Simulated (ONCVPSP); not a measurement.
# Si: generating and testing an ONCV potential

Aim: build the potential from the settings below, then test how well it stands in for the atom: other configurations, scattering, ghost states and the plane-wave cutoff that it needs.

The numbers are computed with ONCVPSP 4.0.1.1 (patched build) (PBE, scalar-relativistic, spin-unpolarised reference atom).

## 1. The atom and the settings

The settings as typed:

* element: silicon (Si, Z = 14)
* type: optimised norm-conserving Vanderbilt (ONCV)
* frozen core: [Ne]
* valence charge: 4
* reference configuration: 3s1.5 3p2.5
* partial waves: 3s: rc 1.40 bohr, ncon 4, nbas 9, qcut 6 1/bohr, 2 projectors, debl 1.5 Ha; 3p: rc 2.15 bohr, ncon 4, nbas 8, qcut 3.7 1/bohr, 2 projectors, debl 1.8 Ha; d scattering state at 0.1 Ha: rc 2.10 bohr, ncon 4, nbas 8, qcut 4.9 1/bohr, 2 projectors, debl 2.2 Ha
* local potential: polynomial inside 1.00 bohr (lpopt 5, dvloc0 0 Ha)
* core correction: not asked for

An earlier all-electron run gives the scale for the radii.

All-electron outer shells of the reference configuration (PBE, scalar-relativistic, ld1.x):

```tsv
shell	level (eV)	outermost node (bohr)	outermost maximum (bohr)
2s	-140.34	0.15	0.45
2p	-96.40	–	0.39
3s	-11.20	0.72	1.77
3p	-4.38	0.72	2.14
```

## 2. Generation

Si.dat reads:

```
# ATOM AND REFERENCE CONFIGURATION
# atsym  z   nc   nv     iexc    psfile
  Si 14.00    3    2        4      upf
#
#   n    l    f
    1    0    2.00
    2    0    2.00
    2    1    6.00
    3    0    1.50
    3    1    2.50
#
# PSEUDOPOTENTIAL AND OPTIMIZATION
# lmax
    2
#
#   l,   rc,      ep,       ncon, nbas, qcut
    0    1.40    0.00    4    9    6.00
    1    2.15    0.00    4    8    3.70
    2    2.10    0.10    4    8    4.90
#
# LOCAL POTENTIAL
# lloc, lpopt,  rc(5),   dvloc0
    4    5    1.00    0.00
#
# VANDERBILT-KLEINMAN-BYLANDER PROJECTORs
# l, nproj, debl
    0    2    1.50
    1    2    1.80
    2    2    2.20
#
# MODEL CORE CHARGE
# icmod, fcfact, rcfact
    0    0.00    0.00
#
# LOG DERIVATIVE ANALYSIS
# epsh1, epsh2, depsh
   -2.00    5.00    0.02
#
# OUTPUT GRID
# rlmax, drl
    6.00    0.01
#
# TEST CONFIGURATIONS
# ncnf
    4
# nvcnf
#   n    l    f
    2
    3    0    2.00
    3    1    2.00
#
    2
    3    0    2.00
    3    1    1.00
#
    2
    3    0    2.00
    3    1    0.00
#
    2
    3    0    1.00
    3    1    2.00
#
```

The run is started by

```sh
oncvpsp.x < Si.dat > Si.out
```

Output in Si.out (without the consistency checks and plot data):

```text
ONCVPSP  (Optimized Norm-Conservinng Vanderbilt PSeudopotential)
scalar-relativistic version 4.0.1.1, modified

#   n    l    f        energy (Ha)
    1    0    2.00    -6.5663966E+01
    2    0    2.00    -5.1575260E+00
    2    1    6.00    -3.5425229E+00
    3    0    1.50    -4.1154570E-01
    3    1    2.50    -1.6107748E-01

Reference configufation results
  iterations    26
  all-electron total energy (Ha)   -2.89712349D+02

Begin loop to  construct optimized pseudo wave functions
and semi-local pseudopoentials for all angular momenta

   Wellstate for l =  0  n =  4
     eigenvalue =   1.0885
     asymptotic potential =   1.5885
     half-point radius =  3.0438

Calculating optimized projector #   1

 for l=   0

    Fraction of norm inside rc  0.171709
    Optimizing pswf for qcut=   6.01 a_B^-1,  ecut=  18.05 Ha
    Residual kinetic energy error=  1.79D-04 Ha

    Energy error per electron        Cutoff
         Ha          eV             Ha
         0.01000     0.27211        4.82
         0.00100     0.02721        8.22
         0.00010     0.00272       33.01
         0.00001     0.00027      117.00

Calculating optimized projector #   2

 for l=   0

    Fraction of norm inside rc  0.145693
    Optimizing pswf for qcut=   6.01 a_B^-1,  ecut=  18.05 Ha
    Residual kinetic energy error=  4.52D-04 Ha

    Energy error per electron        Cutoff
         Ha          eV             Ha
         0.01000     0.27211        9.09
         0.00100     0.02721       15.03
         0.00010     0.00272       76.16
         0.00001     0.00027      155.90

   Wellstate for l =  1  n =  5
     eigenvalue =   1.6389
     asymptotic potential =   2.1389
     half-point radius =  4.5213

Calculating optimized projector #   1

 for l=   1

    Fraction of norm inside rc  0.349708
    Optimizing pswf for qcut=   3.70 a_B^-1,  ecut=   6.83 Ha
    Residual kinetic energy error=  6.42D-05 Ha

    Energy error per electron        Cutoff
         Ha          eV             Ha
         0.01000     0.27211        2.09
         0.00100     0.02721        3.13
         0.00010     0.00272        4.83
         0.00001     0.00027       32.15

Calculating optimized projector #   2

 for l=   1

    Fraction of norm inside rc  0.139785
    Optimizing pswf for qcut=   3.70 a_B^-1,  ecut=   6.83 Ha
    Residual kinetic energy error=  3.29D-04 Ha

    Energy error per electron        Cutoff
         Ha          eV             Ha
         0.01000     0.27211        3.68
         0.00100     0.02721        4.58
         0.00010     0.00272        9.64
         0.00001     0.00027       28.63

   Wellstate for l =  2  n =  3
     eigenvalue =   0.1000
     asymptotic potential =   0.6000
     half-point radius = 10.2770

   Wellstate for l =  2  n =  5
     eigenvalue =   2.3000
     asymptotic potential =   2.8000
     half-point radius =  4.0346

Calculating optimized projector #   1

 for l=   2

    Fraction of norm inside rc  0.072466
    Optimizing pswf for qcut=   4.90 a_B^-1,  ecut=  12.01 Ha
    Residual kinetic energy error=  3.68D-05 Ha

    Energy error per electron        Cutoff
         Ha          eV             Ha
         0.01000     0.27211        3.58
         0.00100     0.02721        7.40
         0.00010     0.00272       10.67
         0.00001     0.00027       28.20

Calculating optimized projector #   2

 for l=   2

    Fraction of norm inside rc  0.186799
    Optimizing pswf for qcut=   4.90 a_B^-1,  ecut=  12.01 Ha
    Residual kinetic energy error=  1.14D-02 Ha

    Energy error per electron        Cutoff
         Ha          eV             Ha
         0.01000     0.27211       12.21
         0.00100     0.02721       27.69
         0.00010     0.00272       64.35
         0.00001     0.00027       72.85

Construct Vanderbilt / Kleinmman-Bylander projectors

B matrix Hermiticity error, ll=   0
   1   2    6.6628E-05

  Orthonormal projector coefficients -7.6898E+00  3.7683E+00

B matrix Hermiticity error, ll=   1
   1   2   -5.6780E-05

  Orthonormal projector coefficients  3.6224E+00  3.3791E-01

B matrix Hermiticity error, ll=   2
   1   2   -2.0128E-05

  Orthonormal projector coefficients -4.2773E+00 -2.1458E+00

Pseudoatom total energy   -3.618545

Diagnostic tests using Vanderbilt-Kleinman-Bylander pseudopotentials
  1 or more projectors used as specified by nproj input data

   l    rcore       rmatch      e in        delta e   norm test  slope test

   0   1.4082179   1.4509745  -0.4115457   0.0000005   1.0000339   1.0000268
run_diag: lschvkbbe ERROR   2   1   0  60  1.08845431E+00  9.29608879E-01
   0   1.4082179   1.4509745   1.0884543  -0.1588454   0.0447898   0.0563893

   1   2.1534088   2.2187910  -0.1610775  -0.0000003   1.0000140   1.0000421
   1   2.1534088   2.2187910   1.6389225   0.0000058   1.0001239   1.0001239

   2   2.1024931   2.1663293   0.1000000   0.0000029   1.0000186   1.0000186
   2   2.1024931   2.1663293   2.3000000   0.0000136   1.0001470   1.0001470

 Testing for bound ghosts
   n   l    E NL Schr. Eq   E Basis Diag.   E Cutoff

       0                       -4.758110    174.41  WARNING - GHOST(-)
   1   0       -0.411545       -0.379670    174.41

   2   1       -0.161078       -0.154174     64.92

 Testing for highly-localized positive-energy ghosts
       l    <radius>/rc     E Basis Diag.   E Cutoff

Test configuration 0

   n   l     f        eae           eps        diff
   1   0  2.0000  -65.66396615
   2   0  2.0000   -5.15752595
   2   1  6.0000   -3.54252293
   3   0  1.5000   -0.41154570   -0.41154515    5.49D-07
   3   1  2.5000   -0.16107748   -0.16107773   -2.55D-07

    Total energies and differences
      AE_ref= -2.89712349D+02  AE_tst= -2.89712349D+02  dif=  0.00D+00
      PS_ref= -3.61854487D+00  PS_tst= -3.61854487D+00  dif=  4.44D-15
      PSP excitation error= -4.44D-15

Test configuration 1

   n   l     f        eae           eps        diff
   1   0  2.0000  -65.63199305
   2   0  2.0000   -5.12654738
   2   1  6.0000   -3.51173570
   3   0  2.0000   -0.39736459   -0.39748139   -1.17D-04
   3   1  2.0000   -0.14998149   -0.14999629   -1.48D-05

    Total energies and differences
      AE_ref= -2.89712349D+02  AE_tst= -2.89836820D+02  dif= -1.24D-01
      PS_ref= -3.61854487D+00  PS_tst= -3.74304400D+00  dif= -1.24D-01
      PSP excitation error=  2.83D-05

Test configuration 2

   n   l     f        eae           eps        diff
   1   0  2.0000  -65.98789348
   2   0  2.0000   -5.47570426
   2   1  6.0000   -3.86146401
   3   0  2.0000   -0.69950321   -0.69976082   -2.58D-04
   3   1  1.0000   -0.42834919   -0.42858071   -2.32D-04

    Total energies and differences
      AE_ref= -2.89712349D+02  AE_tst= -2.89552380D+02  dif=  1.60D-01
      PS_ref= -3.61854487D+00  PS_tst= -3.45848110D+00  dif=  1.60D-01
      PSP excitation error= -9.43D-05

Test configuration 3

   n   l     f        eae           eps        diff
   1   0  2.0000  -66.43699071
   2   0  2.0000   -5.90942986
   2   1  6.0000   -4.29635628
   3   0  2.0000   -1.04868596   -1.04881819   -1.32D-04

    Total energies and differences
      AE_ref= -2.89712349D+02  AE_tst= -2.88964655D+02  dif=  7.48D-01
      PS_ref= -3.61854487D+00  PS_tst= -2.87037825D+00  dif=  7.48D-01
      PSP excitation error= -4.72D-04

Test configuration 4

   n   l     f        eae           eps        diff
   1   0  2.0000  -66.04811752
   2   0  2.0000   -5.53439407
   2   1  6.0000   -3.91967389
   3   0  1.0000   -0.72644023   -0.72614212    2.98D-04
   3   1  2.0000   -0.45152759   -0.45151498    1.26D-05

    Total energies and differences
      AE_ref= -2.89712349D+02  AE_tst= -2.89279311D+02  dif=  4.33D-01
      PS_ref= -3.61854487D+00  PS_tst= -3.18553796D+00  dif=  4.33D-01
      PSP excitation error=  3.12D-05
```

Wall time 4.4 s (1 thread of Neoverse-N1, shared host).

All-electron and pseudo partial waves u(r) = r·R(r), from the program's wave files:

```
r (bohr)    3s AE   3s PS    3p AE   3p PS
   0.108   0.1055  0.0250  -0.1141  0.0047
   0.215  -0.1661  0.0507  -0.2293  0.0185
   0.322  -0.3211  0.0803  -0.2634  0.0406
   0.430  -0.3296  0.1167  -0.2307  0.0706
   0.538  -0.2405  0.1598  -0.1573  0.1075
   0.645  -0.1043  0.2095  -0.0652  0.1498
   0.752   0.0473  0.2679   0.0330  0.1967
   0.860   0.1962  0.3349   0.1303  0.2471
   0.968   0.3302  0.4056   0.2209  0.2989
   1.075   0.4436  0.4756   0.3017  0.3498
   1.182   0.5363  0.5448   0.3727  0.3989
   1.290   0.6099  0.6107   0.4345  0.4457
   1.398   0.6654  0.6654   0.4869  0.4891
   1.505   0.7040  0.7040   0.5298  0.5277
   1.612   0.7281  0.7281   0.5641  0.5611
   1.720   0.7397  0.7397   0.5906  0.5885
   1.828   0.7405  0.7405   0.6097  0.6087
   1.935   0.7325  0.7325   0.6221  0.6219
   2.042   0.7175  0.7175   0.6288  0.6288
   2.150   0.6968  0.6967   0.6305  0.6305
   2.258   0.6718  0.6718   0.6279  0.6279
   2.365   0.6440  0.6440   0.6217  0.6217
   2.472   0.6142  0.6142   0.6125  0.6125
   2.580   0.5828  0.5827   0.6007  0.6007
   2.688   0.5507  0.5507   0.5869  0.5869
   2.795   0.5189  0.5189   0.5716  0.5716
```

## 3. Transferability, from the output's test configurations

Energies count from the reference configuration 3s1.5 3p2.5; the error is all-electron less pseudo.

```tsv
valence configuration	charge	ΔE all-electron (eV)	error AE − PS (meV)
3s2 3p2	0	-3.387	+0.8
3s2 3p1	+1	4.353	-2.6
3s2 3p0	+2	20.346	-13
3s1 3p2	+1	11.784	+0.8
```

## 4. Logarithmic derivatives

Taken from the files of the generation run. The phase is arctan(r·R′/R) of the radial function R, unwrapped, with energies in Ha. A pole is an energy at which the radial function vanishes at the test radius. The pseudo phase is shifted by a multiple of π to meet the all-electron one at the reference energy. Levels narrower than the energy grid can be missing from the poles. The last column is the largest difference on the grid between −0.5 and +0.5 Ha.

| channel | radius (bohr) | reference (Ha) | poles AE | poles PS | window around the reference with phases within 0.05 rad (Ha) | largest difference near zero (rad) |
| --- | --- | --- | --- | --- | --- | --- |
| s | 1.43 | -0.41 | 4.42 | 4.42 | the whole range | 0.000 |
| p | 2.18 | -0.16 | 1.05 | 1.05 | below 2.7 | 0.000 |
| d | 2.13 | 0.10 | 1.55 | 1.55 | below 3.0 | 0.000 |

Phases (rad) along the scan:

```
E (Ha)    d AE    d PS    s AE    s PS
 -1.98   1.270   1.270   0.922   0.923
 -1.62   1.231   1.230   0.792   0.793
 -1.26   1.174   1.173   0.606   0.606
 -0.90   1.084   1.083   0.335   0.335
 -0.54   0.920   0.919  -0.024  -0.024
 -0.18   0.550   0.550  -0.408  -0.408
  0.18  -0.284  -0.284  -0.725  -0.725
  0.54  -1.014  -1.014  -0.949  -0.949
  0.90  -1.324  -1.325  -1.104  -1.104
  1.26  -1.482  -1.483  -1.212  -1.212
  1.62  -1.591  -1.591  -1.292  -1.292
  1.98  -1.693  -1.694  -1.353  -1.353
  2.34  -1.831  -1.831  -1.401  -1.401
  2.70  -2.119  -2.123  -1.441  -1.441
  3.06  -3.097  -3.154  -1.475  -1.474
  3.42  -4.111  -4.159  -1.504  -1.504
  3.78  -4.401  -4.435  -1.530  -1.530
  4.14  -4.521  -4.553  -1.553  -1.553
  4.50  -4.589  -4.625  -1.575  -1.576
  4.86  -4.636  -4.679  -1.597  -1.597
```

## 5. Plane-wave cutoff and ghosts

From the same output: the cutoffs (Ha) at which the residual kinetic energy of the hardest occupied pseudo-wave falls to 1 and 0.1 mHa per electron are 8.2 Ha and 33 Ha.

The program's own ghost test: GHOST(-) flagged for s at -129.5 eV; no localised positive-energy state flagged.

Cutoff (Ha) at which the first wave of each channel reaches a given error (Ha per electron):

```
  error      s     p     d
1.0e-02    4.8   2.1   3.6
3.2e-03    6.1   2.6   5.5
1.0e-03    8.2   3.1   7.4
3.2e-04   15.8   3.8   9.1
1.0e-04   33.0   4.8  10.7
3.2e-05  101.8  12.0  12.3
1.0e-05  117.0  32.1  28.2
```

## 6. Summary of results

| quantity | value |
| --- | --- |
| cutoffs for 1 and 0.1 mHa per electron, occupied waves | 8.2 Ha and 33 Ha |
| bound ghosts | s at -129.47 eV |
| GHOST(+) flags | none at low energy |
| largest test error (AE − PS) | -13 meV, for 3s2 3p0 |
| largest phase difference near zero energy, channels read | 0.000 rad |

**Reading.** A bound ghost (s) makes it unfit for use: electrons can fall into a state that the atom doesn't have. By total energies transferability is good: the largest error is 13 meV on 20.3 eV, for 3s2 3p0. Atomic tests can pass in spite of a ghost, since they solve only for the levels asked. The potential is soft on the atom at that tolerance: the looser tolerance needs 8.2 Ha. The tighter tolerance needs 33 Ha, and converged work needs a cutoff nearer that. At the looser tolerance the 3s wave is the slowest; 3p needs 3 Ha. Near zero energy the phases of the channels with partial waves agree within 0.001 rad. All of this concerns the isolated atom, not yet a solid.
